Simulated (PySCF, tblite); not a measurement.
# CH₅F₂Li, a gas-phase cluster of small molecules as drawn: NMR shifts, interaction energy, infrared bands, spin-spin couplings and core binding energies, part 3 of 4

tblite 0.8.0 and PySCF 2.14.0. Atoms count from 0, parts from 1.

### 6 Counterpoise and decomposition: PBE0-D3(BJ)/def2-TZVPD

Job settings and geometry (Å):

```
{"job": {"kind": "inter", "xc": "PBE0", "basis": "def2-TZVPD", "disp": "d3bj"}, "charge": 0, "multiplicity": 1, "parts": [{"atoms": "0-4", "charge": 0, "multiplicity": 1}, {"atoms": "5-6", "charge": 0, "multiplicity": 1}, {"atoms": "7-8", "charge": 0, "multiplicity": 1}]}
C      0.348237    -0.776652     0.389978
Li     0.261769     0.356075    -1.606625
H      0.040933     0.251203     0.638878
H     -0.418104    -1.285363    -0.215053
H      0.442663    -1.325930     1.332115
F      1.643110     0.615073    -2.722150
H      1.330322    -0.794187    -0.106785
F     -0.520962     0.943181    -3.107832
H      0.623352     0.866941    -3.187857
```

With the program's defaults for keys left out, this is: PBE0-D3(BJ)/def2-TZVPD interaction energy, counterpoise and uncorrected, gas phase.

Log:

```text
part 1, own basis, geometry of the cluster
coarse grid: 4024 points
cycle   1  E = -47.2078806610  dE = -8.124e-02  |g| = 5.218e-01  |ddm| = 1.393e+00
cycle   2  E = -46.4937967537  dE =  7.141e-01  |g| = 1.145e+00  |ddm| = 2.217e+00
cycle   3  E = -47.2828874123  dE = -7.891e-01  |g| = 1.838e-01  |ddm| = 2.177e+00
cycle   4  E = -47.2977760682  dE = -1.489e-02  |g| = 1.684e-02  |ddm| = 2.760e-01
cycle   5  E = -47.2979306416  dE = -1.546e-04  |g| = 8.478e-03  |ddm| = 8.803e-02
cycle   6  E = -47.2979555522  dE = -2.491e-05  |g| = 3.283e-03  |ddm| = 1.941e-02
cycle   7  E = -47.2979599493  dE = -4.397e-06  |g| = 9.574e-04  |ddm| = 7.875e-03
final grid: 38176 points
cycle   8  E = -47.2973242926  dE = -5.683e-05  |g| = 2.401e-03  |ddm| = 1.525e-01
cycle   9  E = -47.2973233405  dE =  9.522e-07  |g| = 2.866e-03  |ddm| = 5.673e-03
cycle  10  E = -47.2973255616  dE = -2.221e-06  |g| = 6.192e-04  |ddm| = 3.129e-03
cycle  11  E = -47.2973256832  dE = -1.216e-07  |g| = 5.196e-05  |ddm| = 6.564e-04
cycle  12  E = -47.2973256847  dE = -1.519e-09  |g| = 1.416e-05  |ddm| = 1.780e-04
cycle  13  E = -47.2973256849  dE = -1.651e-10  |g| = 5.054e-06  |ddm| = 6.165e-05
converged SCF energy = -47.2973256849

part 2, own basis, geometry of the cluster
coarse grid: 1712 points
cycle   1  E = -99.8287939253  dE =  1.580e-01  |g| = 8.599e-01  |ddm| = 5.494e-01
cycle   2  E = -91.9374541912  dE =  7.891e+00  |g| = 4.601e+00  |ddm| = 2.790e+00
cycle   3  E = -98.9749327012  dE = -7.037e+00  |g| = 1.706e+00  |ddm| = 2.311e+00
cycle   4  E = -99.9488501446  dE = -9.739e-01  |g| = 4.063e-01  |ddm| = 1.385e+00
cycle   5  E = -99.1131059012  dE =  8.357e-01  |g| = 1.395e+00  |ddm| = 1.368e+00
cycle   6  E = -99.1524667209  dE = -3.936e-02  |g| = 1.333e+00  |ddm| = 4.458e-02
cycle   7  E = -99.2457608275  dE = -9.329e-02  |g| = 1.173e+00  |ddm| = 1.289e-01
cycle   8  E = -99.2455528546  dE =  2.080e-04  |g| = 1.174e+00  |ddm| = 3.713e-03
cycle   9  E = -99.2345172232  dE =  1.104e-02  |g| = 1.195e+00  |ddm| = 5.464e-02
cycle  10  E = -99.9313589013  dE = -6.968e-01  |g| = 5.586e-01  |ddm| = 1.366e+00
cycle  11  E = -99.0150202960  dE =  9.163e-01  |g| = 1.560e+00  |ddm| = 1.401e+00
cycle  12  E = -99.2528080537  dE = -2.378e-01  |g| = 1.169e+00  |ddm| = 2.682e-01
cycle  13  E = -99.7414638409  dE = -4.887e-01  |g| = 1.123e+00  |ddm| = 1.416e+00
cycle  14  E = -99.8650172096  dE = -1.236e-01  |g| = 7.794e-01  |ddm| = 1.795e-01
cycle  15  E = -100.0794436183  dE = -2.144e-01  |g| = 1.742e-01  |ddm| = 5.765e-01
cycle  16  E = -99.9486293889  dE =  1.308e-01  |g| = 6.256e-01  |ddm| = 3.397e-01
cycle  17  E = -100.0891865443  dE = -1.406e-01  |g| = 1.157e-01  |ddm| = 4.011e-01
cycle  18  E = -100.0757346901  dE =  1.345e-02  |g| = 2.420e-01  |ddm| = 9.240e-02
cycle  19  E = -100.0938291410  dE = -1.809e-02  |g| = 5.511e-02  |ddm| = 1.826e-01
cycle  20  E = -100.0951047967  dE = -1.276e-03  |g| = 1.326e-02  |ddm| = 6.010e-02
cycle  21  E = -100.0955567644  dE = -4.520e-04  |g| = 2.525e-02  |ddm| = 7.116e-02
cycle  22  E = -100.0924736914  dE =  3.083e-03  |g| = 1.169e-01  |ddm| = 2.034e-01
cycle  23  E = -100.0937672662  dE = -1.294e-03  |g| = 9.760e-02  |ddm| = 1.325e-02
cycle  24  E = -100.0959205798  dE = -2.153e-03  |g| = 4.854e-02  |ddm| = 3.980e-02
cycle  25  E = -100.0942784112  dE =  1.642e-03  |g| = 8.900e-02  |ddm| = 1.354e-01
cycle  26  E = -100.0959386563  dE = -1.660e-03  |g| = 5.092e-02  |ddm| = 5.183e-02
cycle  27  E = -100.0966121381  dE = -6.735e-04  |g| = 2.328e-02  |ddm| = 4.327e-02
cycle  28  E = -100.0967848342  dE = -1.727e-04  |g| = 5.749e-03  |ddm| = 2.869e-02
cycle  29  E = -100.0967941180  dE = -9.284e-06  |g| = 3.523e-03  |ddm| = 1.353e-02
cycle  30  E = -100.0967982670  dE = -4.149e-06  |g| = 1.137e-03  |ddm| = 7.542e-03
final grid: 16976 points
cycle  31  E = -100.0997942621  dE =  8.026e-05  |g| = 1.714e-02  |ddm| = 1.135e-02
cycle  32  E = -100.0873971941  dE =  1.240e-02  |g| = 2.127e-01  |ddm| = 1.222e-01
cycle  33  E = -100.0998761790  dE = -1.248e-02  |g| = 3.623e-03  |ddm| = 1.107e-01
cycle  34  E = -100.0998791655  dE = -2.986e-06  |g| = 1.344e-03  |ddm| = 1.138e-03
cycle  35  E = -100.0998797065  dE = -5.410e-07  |g| = 1.862e-04  |ddm| = 8.930e-04
cycle  36  E = -100.0998797186  dE = -1.218e-08  |g| = 2.916e-05  |ddm| = 1.528e-04
cycle  37  E = -100.0998797223  dE = -3.646e-09  |g| = 5.086e-05  |ddm| = 4.098e-04
cycle  38  E = -100.0998797235  dE = -1.207e-09  |g| = 8.656e-06  |ddm| = 1.667e-04
cycle  39  E = -100.0998797235  dE = -2.578e-11  |g| = 3.980e-07  |ddm| = 1.543e-05
converged SCF energy = -100.0998797235

part 3, own basis, geometry of the cluster
coarse grid: 1712 points
cycle   1  E = -100.2956058547  dE = -1.250e-01  |g| = 5.470e-01  |ddm| = 5.802e-01
cycle   2  E = -100.1734068219  dE =  1.222e-01  |g| = 1.061e+00  |ddm| = 6.660e-01
cycle   3  E = -100.3543342659  dE = -1.809e-01  |g| = 2.786e-02  |ddm| = 4.080e-01
cycle   4  E = -100.3544600845  dE = -1.258e-04  |g| = 9.346e-03  |ddm| = 1.193e-02
cycle   5  E = -100.3544710893  dE = -1.100e-05  |g| = 1.104e-03  |ddm| = 2.891e-03
cycle   6  E = -100.3544713280  dE = -2.387e-07  |g| = 1.139e-04  |ddm| = 5.589e-04
final grid: 16976 points
cycle   7  E = -100.3596237032  dE = -1.737e-05  |g| = 2.943e-03  |ddm| = 6.180e-03
cycle   8  E = -100.3596215935  dE =  2.110e-06  |g| = 4.849e-03  |ddm| = 2.888e-03
cycle   9  E = -100.3596250842  dE = -3.491e-06  |g| = 1.442e-04  |ddm| = 1.786e-03
cycle  10  E = -100.3596250865  dE = -2.269e-09  |g| = 3.056e-05  |ddm| = 5.190e-05
cycle  11  E = -100.3596250866  dE = -1.367e-10  |g| = 7.712e-06  |ddm| = 1.595e-05
converged SCF energy = -100.3596250866

part 1, own basis, relaxed alone
coarse grid: 4024 points
cycle   1  E = -47.2571006357  dE = -1.122e-01  |g| = 5.330e-01  |ddm| = 1.516e+00
cycle   2  E = -47.0824132360  dE =  1.747e-01  |g| = 8.562e-01  |ddm| = 1.539e+00
cycle   3  E = -47.3397447385  dE = -2.573e-01  |g| = 5.909e-02  |ddm| = 1.186e+00
cycle   4  E = -47.3409894824  dE = -1.245e-03  |g| = 3.790e-03  |ddm| = 1.121e-01
cycle   5  E = -47.3409963857  dE = -6.903e-06  |g| = 1.582e-03  |ddm| = 1.656e-02
final grid: 38176 points
cycle   6  E = -47.3363445539  dE = -3.369e-05  |g| = 8.451e-03  |ddm| = 1.440e-01
cycle   7  E = -47.3363255907  dE =  1.896e-05  |g| = 1.190e-02  |ddm| = 1.891e-02
cycle   8  E = -47.3363638547  dE = -3.826e-05  |g| = 1.832e-04  |ddm| = 1.326e-02
cycle   9  E = -47.3363638652  dE = -1.047e-08  |g| = 6.801e-05  |ddm| = 6.230e-04
cycle  10  E = -47.3363638668  dE = -1.605e-09  |g| = 6.107e-06  |ddm| = 1.422e-04
cycle  11  E = -47.3363638668  dE = -2.817e-11  |g| = 9.862e-07  |ddm| = 2.756e-05
converged SCF energy = -47.3363638668

part 2, own basis, relaxed alone
coarse grid: 1712 points
cycle   1  E = -100.3540741381  dE = -3.605e-02  |g| = 4.957e-01  |ddm| = 6.253e-01
cycle   2  E = -100.3145573727  dE =  3.952e-02  |g| = 7.430e-01  |ddm| = 5.125e-01
cycle   3  E = -100.3937956497  dE = -7.924e-02  |g| = 2.284e-02  |ddm| = 2.892e-01
cycle   4  E = -100.3938712147  dE = -7.556e-05  |g| = 4.205e-03  |ddm| = 9.787e-03
cycle   5  E = -100.3938731983  dE = -1.984e-06  |g| = 3.554e-04  |ddm| = 1.247e-03
final grid: 16976 points
cycle   6  E = -100.3948395448  dE = -1.853e-05  |g| = 3.979e-03  |ddm| = 7.474e-03
cycle   7  E = -100.3948376402  dE =  1.905e-06  |g| = 5.470e-03  |ddm| = 3.337e-03
cycle   8  E = -100.3948416870  dE = -4.047e-06  |g| = 9.982e-05  |ddm| = 2.003e-03
cycle   9  E = -100.3948416883  dE = -1.293e-09  |g| = 1.783e-05  |ddm| = 3.943e-05
cycle  10  E = -100.3948416883  dE = -4.810e-11  |g| = 3.049e-06  |ddm| = 1.027e-05
converged SCF energy = -100.3948416883

part 3, own basis, relaxed alone: E = -100.3948416883 (as before)

cluster
final grid: 72128 points
cycle   1  E = -248.2071606903  dE = -5.525e-01  |g| = 5.805e-01  |ddm| = 2.059e+00
cycle   2  E = -248.1923288549  dE =  1.483e-02  |g| = 7.296e-01  |ddm| = 7.732e-01
cycle   3  E = -248.2680161327  dE = -7.569e-02  |g| = 1.020e-01  |ddm| = 3.442e-01
cycle   4  E = -248.2697683715  dE = -1.752e-03  |g| = 2.821e-02  |ddm| = 7.818e-02
cycle   5  E = -248.2698738537  dE = -1.055e-04  |g| = 1.086e-02  |ddm| = 1.866e-02
cycle   6  E = -248.2698919851  dE = -1.813e-05  |g| = 1.551e-03  |ddm| = 7.181e-03
cycle   7  E = -248.2698924415  dE = -4.564e-07  |g| = 4.859e-04  |ddm| = 1.172e-03
cycle   8  E = -248.2698924959  dE = -5.447e-08  |g| = 6.107e-05  |ddm| = 3.542e-04
cycle   9  E = -248.2698924967  dE = -7.294e-10  |g| = 1.097e-05  |ddm| = 6.075e-05
converged SCF energy = -248.2698924967

part 1 in the basis of the cluster
final grid: 72128 points
cycle   1  E = -47.2977486665  dE = -4.241e-04  |g| = 2.273e-03  |ddm| = 1.670e+00
cycle   2  E = -47.2977523207  dE = -3.654e-06  |g| = 1.389e-03  |ddm| = 1.950e-01
cycle   3  E = -47.2977525273  dE = -2.066e-07  |g| = 1.194e-03  |ddm| = 1.368e-02
cycle   4  E = -47.2977529684  dE = -4.411e-07  |g| = 6.766e-05  |ddm| = 7.258e-03
cycle   5  E = -47.2977529718  dE = -3.419e-09  |g| = 1.906e-05  |ddm| = 2.551e-04
cycle   6  E = -47.2977529730  dE = -1.200e-09  |g| = 5.445e-06  |ddm| = 2.268e-04
cycle   7  E = -47.2977529731  dE = -1.051e-10  |g| = 1.104e-06  |ddm| = 8.265e-05
converged SCF energy = -47.2977529731

part 2 in the basis of the cluster
final grid: 72128 points
cycle   1  E = -100.1000208681  dE = -1.555e-04  |g| = 1.041e-03  |ddm| = 2.179e-01
cycle   2  E = -100.1000212898  dE = -4.217e-07  |g| = 8.881e-04  |ddm| = 1.428e-02
cycle   3  E = -100.1000151865  dE =  6.103e-06  |g| = 4.735e-03  |ddm| = 3.167e-03
cycle   4  E = -100.1000212397  dE = -6.053e-06  |g| = 8.671e-04  |ddm| = 3.115e-03
cycle   5  E = -100.1000214730  dE = -2.333e-07  |g| = 7.562e-05  |ddm| = 5.789e-04
cycle   6  E = -100.1000214752  dE = -2.166e-09  |g| = 9.343e-06  |ddm| = 7.627e-05
cycle   7  E = -100.1000214757  dE = -5.630e-10  |g| = 1.430e-05  |ddm| = 1.126e-04
converged SCF energy = -100.1000214757

part 3 in the basis of the cluster
final grid: 72128 points
cycle   1  E = -100.3598728317  dE = -2.512e-04  |g| = 1.291e-03  |ddm| = 1.995e-01
cycle   2  E = -100.3598731653  dE = -3.336e-07  |g| = 5.290e-04  |ddm| = 8.588e-03
cycle   3  E = -100.3598731501  dE =  1.518e-08  |g| = 6.415e-04  |ddm| = 6.769e-04
cycle   4  E = -100.3598732111  dE = -6.106e-08  |g| = 3.311e-05  |ddm| = 2.667e-04
cycle   5  E = -100.3598732113  dE = -1.633e-10  |g| = 1.592e-06  |ddm| = 1.804e-05
converged SCF energy = -100.3598732113

Interaction energy (kcal/mol)
  counterpoise     -322.469
  uncorrected      -322.994
  dispersion part    -1.031
  deformation       231.700
  binding           -90.769

Decomposition of the uncorrected value (kcal/mol)
  electrostatic    -157.839
  Pauli             221.935
  orbital          -386.059
  dispersion         -1.031

Charge of each part in the cluster: 0.540 -0.315 -0.225
```

Run time: 24 s. Hardware: 1 thread of AMD EPYC 7R43, shared host; peak memory 0.59 GiB.

Counterpoise interaction energy: -322.5 kcal/mol.

At this geometry H6 has moved to C0 of another part (1.10 Å), so this energy is mostly that of cutting a chemical bond between strained fragments, not an intermolecular interaction.

### 7 Harmonic vibrations: PBE0-D3(BJ)/def2-SVPD

Job settings and geometry (Å):

```
{"job": {"kind": "irdft", "xc": "PBE0", "basis": "def2-SVPD", "disp": "d3bj", "grid": 2}, "charge": 0, "multiplicity": 1, "parts": [{"atoms": "0-4", "charge": 0, "multiplicity": 1}, {"atoms": "5-6", "charge": 0, "multiplicity": 1}, {"atoms": "7-8", "charge": 0, "multiplicity": 1}]}
C      0.348237    -0.776652     0.389978
Li     0.261769     0.356075    -1.606625
H      0.040933     0.251203     0.638878
H     -0.418104    -1.285363    -0.215053
H      0.442663    -1.325930     1.332115
F      1.643110     0.615073    -2.722150
H      1.330322    -0.794187    -0.106785
F     -0.520962     0.943181    -3.107832
H      0.623352     0.866941    -3.187857
```

With the program's defaults for keys left out, this is: PBE0-D3(BJ)/def2-SVPD harmonic vibrations by differences of gradients, gas phase.

Log:

```text
coarse grid: 7432 points
cycle   1  E = -247.8810718748  dE = -2.453e-01  |g| = 7.243e-01  |ddm| = 2.448e+00
cycle   2  E = -247.7919106155  dE =  8.916e-02  |g| = 1.058e+00  |ddm| = 1.275e+00
cycle   3  E = -247.9742516840  dE = -1.823e-01  |g| = 4.008e-02  |ddm| = 6.411e-01
cycle   4  E = -247.9745554557  dE = -3.038e-04  |g| = 1.802e-02  |ddm| = 5.624e-02
cycle   5  E = -247.9746335568  dE = -7.810e-05  |g| = 2.551e-03  |ddm| = 1.889e-02
cycle   6  E = -247.9746349022  dE = -1.345e-06  |g| = 4.620e-04  |ddm| = 2.676e-03
final grid: 72128 points
cycle   7  E = -247.9972714005  dE = -2.255e-04  |g| = 8.165e-03  |ddm| = 1.088e-01
cycle   8  E = -247.9972678066  dE =  3.594e-06  |g| = 9.635e-03  |ddm| = 1.450e-02
cycle   9  E = -247.9972844471  dE = -1.664e-05  |g| = 8.149e-04  |ddm| = 6.839e-03
cycle  10  E = -247.9972845240  dE = -7.689e-08  |g| = 4.388e-04  |ddm| = 8.643e-04
cycle  11  E = -247.9972845643  dE = -4.030e-08  |g| = 8.693e-05  |ddm| = 4.058e-04
cycle  12  E = -247.9972845654  dE = -1.038e-09  |g| = 4.166e-05  |ddm| = 7.435e-05
cycle  13  E = -247.9972845656  dE = -2.895e-10  |g| = 3.799e-06  |ddm| = 2.813e-05
converged SCF energy = -247.9972845656

mode    cm-1     km/mol
  1      30.4     16.49
  2      37.4      6.82
  3      55.9     28.38
  4     156.6      3.07
  5     169.7      3.71
  6     201.4      3.88
  7     283.7     37.86
  8     614.5    158.56
  9     667.9     63.79
 10    1199.4   1117.42
 11    1200.7   1482.55
 12    1305.8     23.45
 13    1308.1      3.02
 14    1312.7     18.66
 15    1538.2      0.94
 16    1539.2      1.99
 17    1724.5     85.63
 18    3009.2      8.12
 19    3152.0      4.62
 20    3158.5      1.71
 21    3196.9      0.68
```

Wall time 4.7 min (1 thread of AMD EPYC 7R43, shared host); peak memory 0.57 GiB.

The strongest bands and the atoms that carry them:

```tsv
cm⁻¹	km/mol	atoms
284	37.9	Li1 63 %, F5 13 %
614	158.6	Li1 67 %, F7 17 %, F5 16 %
668	63.8	F7 40 %, F5 40 %, Li1 19 %
1199	1117.4	H8 92 %
1201	1482.5	H8 90 %
1724	85.6	H8 97 %
```

Strongest bands of the parts alone (cm⁻¹, km/mol): part 1: 424 (164), 424 (164), 2982 (59); part 2: 4151 (127); part 3: 4151 (127).

On forming the cluster at 298.15 K and 1 atm (harmonic, kcal/mol): zero-point energy +4.33, all enthalpy terms beyond the electronic energy +2.95, −TΔS +15.50.

(Part 3 of 4 ends here.)
